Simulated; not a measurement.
# K3Pd: the cost of one run

Computed with an electronic-structure code (DFT PBE, scalar-relativistic, plane waves, PAW, unless a step's input says otherwise).

## 1. The system as given

The structure is cubic, space group Pm-3m (No. 221). Conventional cell: a = 5.445 Å, b = 5.445 Å, c = 5.445 Å, α = 90.00°, β = 90.00°, γ = 90.00°. K (site symmetry 4/mmm) has 8 K at 3.85 Å and 4 Pd at 3.85 Å as nearest neighbours. Around Pd (site symmetry m-3m) lie 12 K at 3.85 Å.

Structure file:

```cif
data_structure
_symmetry_space_group_name_H-M 'Pm-3m'
_symmetry_Int_Tables_number 221
_cell_length_a 5.4450
_cell_length_b 5.4450
_cell_length_c 5.4450
_cell_angle_alpha 90.000
_cell_angle_beta 90.000
_cell_angle_gamma 90.000
_cell_volume 161.43
loop_
_atom_site_label
_atom_site_type_symbol
_atom_site_symmetry_multiplicity
_atom_site_Wyckoff_symbol
_atom_site_fract_x
_atom_site_fract_y
_atom_site_fract_z
_atom_site_occupancy
K1 K 3 c 0.50000 0.50000 0.00000 1
Pd1 Pd 1 a 0.00000 0.00000 0.00000 1
```

The structure comes from the Materials Project (structure only).

## 2. Another functional, on a distorted cell: LDA

Against the listed cell: strain xx, yy, zz, yz, xz, xy = +3.9, +3.9, +3.9, +0.0, +0.0, +0.0 %.

input.yaml reads:

```yaml
crystal:
  lattice:
    - [5.6587842104, 0.0, 0.0]
    - [0.0, 5.6587842104, 0.0]
    - [0.0, 0.0, 5.6587842104]
  atoms:
    - { symbol: K, position: [0.5, 0.5, 0.0] }
    - { symbol: K, position: [0.5, 0.0, 0.5] }
    - { symbol: K, position: [0.0, 0.5, 0.5] }
    - { symbol: Pd, position: [0.0, 0.0, 0.0] }
basis:
  ecutwfc: 420
kpoints:
  mp_grid: { grid: [8, 8, 8] }
hamiltonian:
  xc: lda
scf:
  occupations: { method: gaussian, width: 0.1 }
output:
  forces: true
  stress: true
  eigenvalues: true
```

What time and memory should one allow on 1 thread of an x86-64 CPU, shared host?

About 4.4 s, with a peak of 0.49 GiB.
